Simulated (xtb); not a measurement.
**GFN1-xTB run of CH5NOSi2 (SMILES N#C[SiH2]O[SiH3])**

Aim: the energy change on altering one bond length of CH5NOSi2 at GFN1-xTB, from 2 runs. 

Program for the calculation: xtb 6.7.1.

17 further runs of the same task are left out: 17 set aside as unsound or not needed.

### Step 1. Starting point

CH5NOSi2: 10 atoms, total charge 0, spin state singlet. SMILES: `N#C[SiH2]O[SiH3]`. The shape is that of a GFN2-xTB optimisation. This is one conformer, not always the lowest.

Bond lengths: N1–C2 1.145 Å, C2–Si3 1.873 Å, Si3–O4 1.610 Å, O4–Si5 1.628 Å, Si3–H6 1.459 Å, Si3–H7 1.459 Å, Si5–H8 1.460 Å, Si5–H9 1.459 Å, Si5–H10 1.460 Å. Some angles: N1–C2–Si3 179.6°, C2–Si3–O4 108.0°, Si3–O4–Si5 167.8°, C2–Si3–H6 108.1°, C2–Si3–H7 107.6°, O4–Si3–H6 107.4°, O4–Si3–H7 108.6°, O4–Si5–H8 104.8°, O4–Si5–H9 107.4°, O4–Si5–H10 105.5°.

### Step 2. Energy and gradient at GFN1-xTB

coord

```
$coord
     -5.024876251686     -1.182137074521      3.427093916054  n
     -3.385557735835      0.034241837378      2.706938187220  c
     -0.712275570894      2.042586070847      1.546457374087  si
      0.794440862793      0.464551373217     -0.574457844625  o
      2.043530933909     -1.649050605393     -2.426937467334  si
     -1.783599105467      4.263713465948      0.312938646238  h
      0.980333221672      2.488599230781      3.677312552216  h
      1.870639890767     -0.560776227483     -4.956808316677  h
      0.569072125170     -3.962547813467     -2.150073692815  h
      4.648310526832     -1.939199154568     -1.562482251624  h
$end
```

The run is started by

```console
$ xtb --gfn 1 --grad --json --uhf 0 -- coord > xtb.out
```

Standard output:

```text
* xtb version 6.7.1
[...]
          :  # basis functions                  42          :
[...]
          :  # electrons                        28          :
[...]
          :  Hamiltonian                  GFN1-xTB          :
[...]
          :  net charge                          0          :
          :  unpaired electrons                  0          :
[...]
   *** convergence criteria satisfied after 12 iterations ***
[...]
         ::                     SUMMARY                     ::
         :::::::::::::::::::::::::::::::::::::::::::::::::::::
         :: total energy             -16.547006169709 Eh    ::
         :: gradient norm              0.056155284359 Eh/a0 ::
         :: HOMO-LUMO gap              5.140810767904 eV    ::
         ::.................................................::
         :: SCC energy               -16.736493251578 Eh    ::
         :: -> electrostatic           0.035006596430 Eh    ::
         :: repulsion energy           0.193027732208 Eh    ::
         :: dispersion energy         -0.003540650339 Eh    ::
         :: halogen bond corr.         0.000000000000 Eh    ::
         :: add. restraining           0.000000000000 Eh    ::
         :: total charge              -0.000000000000 e     ::
         :::::::::::::::::::::::::::::::::::::::::::::::::::::
[...]
        14        2.0000           -0.4527273             -12.3193 (HOMO)
        15                         -0.2638060              -7.1785 (LUMO)
[...]
     #   Z sym  total        # sym  WBO       # sym  WBO       # sym  WBO
 ---------------------------------------------------------------------------
     1   7 n    3.000 --     2 c    2.833     3 si   0.144
     2   6 c    3.874 --     1 n    2.833     3 si   0.986
     3  14 si   4.369 --     4 o    1.288     2 c    0.986     7 h    0.929
                             6 h    0.929     1 n    0.144
     4   8 o    2.583 --     3 si   1.288     5 si   1.247
     5  14 si   4.166 --     4 o    1.247     9 h    0.941    10 h    0.941
                             8 h    0.941
     6   1 h    0.993 --     3 si   0.929
     7   1 h    0.992 --     3 si   0.929
     8   1 h    0.991 --     5 si   0.941
     9   1 h    0.991 --     5 si   0.941
    10   1 h    0.991 --     5 si   0.941
 ---------------------------------------------------------------------------
[...]
          | TOTAL ENERGY              -16.547006169709 Eh   |
          | GRADIENT NORM               0.056155284359 Eh/α |
          | HOMO-LUMO GAP               5.140810767904 eV   |
           -------------------------------------------------
[...]
```

Standard error:

```text
normal termination of xtb
```

It took 0.047 s on 1 thread of Intel Xeon Platinum 8259CL at 2.50GHz (Skylake/Cascade Lake), shared host.

### Step 3. The distorted shape

in.coord

```
$coord angs
    -2.2689180    -0.0134230     1.7402840  N
    -1.4014280     0.6302570     1.3591940  C
     0.0132120     1.6930270     0.7450940  Si
     0.8105320     0.8579670    -0.3772460  O
     1.4715220    -0.2605030    -1.3575360  Si
    -0.5537080     2.8683970     0.0923440  H
     0.9089020     1.9290470     1.8726940  H
     1.3800320     0.3153870    -2.6962860  H
     0.3011400    -2.0968900    -1.1377700  H
     2.8499120    -0.4140430    -0.9000860  H
$end
```

The run is started by

```console
$ xtb in.coord -c 0 --gfn 1 --json --grad > run.log 2> xtb.err
```

Standard output:

```text
* xtb version 6.7.1
[...]
          :  # basis functions                  42          :
[...]
          :  # electrons                        28          :
[...]
          :  Hamiltonian                  GFN1-xTB          :
[...]
          :  net charge                          0          :
          :  unpaired electrons                  0          :
[...]
   *** convergence criteria satisfied after 12 iterations ***
[...]
         ::                     SUMMARY                     ::
         :::::::::::::::::::::::::::::::::::::::::::::::::::::
         :: total energy             -16.477492707447 Eh    ::
         :: gradient norm              0.096220583682 Eh/a0 ::
         :: HOMO-LUMO gap              4.277953192858 eV    ::
         ::.................................................::
         :: SCC energy               -16.657570874889 Eh    ::
         :: -> electrostatic           0.036157681792 Eh    ::
         :: repulsion energy           0.183996932766 Eh    ::
         :: dispersion energy         -0.003918765324 Eh    ::
         :: halogen bond corr.         0.000000000000 Eh    ::
         :: add. restraining           0.000000000000 Eh    ::
         :: total charge              -0.000000000000 e     ::
         :::::::::::::::::::::::::::::::::::::::::::::::::::::
[...]
        14        2.0000           -0.4206147             -11.4455 (HOMO)
        15                         -0.2634028              -7.1676 (LUMO)
[...]
     #   Z sym  total        # sym  WBO       # sym  WBO       # sym  WBO
 ---------------------------------------------------------------------------
     1   7 N    3.001 --     2 C    2.833     3 Si   0.145
     2   6 C    3.875 --     1 N    2.833     3 Si   0.987
     3  14 Si   4.370 --     4 O    1.282     2 C    0.987     7 H    0.929
                             6 H    0.928     1 N    0.145
     4   8 O    2.588 --     3 Si   1.282     5 Si   1.250
     5  14 Si   4.074 --     4 O    1.250    10 H    0.921     8 H    0.921
                             9 H    0.883
     6   1 H    0.993 --     3 Si   0.928
     7   1 H    0.992 --     3 Si   0.929
     8   1 H    0.999 --     5 Si   0.921
     9   1 H    0.977 --     5 Si   0.883
    10   1 H    0.999 --     5 Si   0.921
 ---------------------------------------------------------------------------
[...]
          | TOTAL ENERGY              -16.477492707447 Eh   |
          | GRADIENT NORM               0.096220583682 Eh/α |
          | HOMO-LUMO GAP               4.277953192858 eV   |
           -------------------------------------------------
[...]
```

Standard error:

```text
normal termination of xtb
```

It took 0.051 s on 1 thread of Intel Xeon Platinum 8259CL at 2.50GHz (Skylake/Cascade Lake), shared host.

### Step 4. Outcome

Level: GFN1-xTB.

| quantity | value |
| --- | --- |
| first shape: total energy | -16.54701 Eh |
| first shape: dipole moment | 3.00 D |
| first shape: HOMO energy | -12.32 eV |
| first shape: LUMO energy | -7.18 eV |
| first shape: HOMO–LUMO gap | 5.14 eV |
| first shape: dispersion energy | -9.30 kJ/mol |
| first shape: largest force on an atom | 1.653 eV/Å |
| distorted shape: total energy | -16.47749 Eh |
| distorted shape: dipole moment | 4.53 D |
| distorted shape: HOMO energy | -11.45 eV |
| distorted shape: LUMO energy | -7.17 eV |
| distorted shape: HOMO–LUMO gap | 4.28 eV |
| distorted shape: dispersion energy | -10.29 kJ/mol |
| distorted shape: largest force on an atom | 3.196 eV/Å |
| energy change with the Si5–H9 bond stretched from 1.459 to 2.189 Å | 1.892 eV |

What this shows: With the Si5–H9 bond stretched from 1.459 to 2.189 Å the energy rises by 1.89 eV (44 kcal/mol). The first shape isn't relaxed at this level, so the change isn't measured from a minimum. The largest force (first shape) is 1.65 eV/Å: the shape isn't a stationary point for this species at this level.
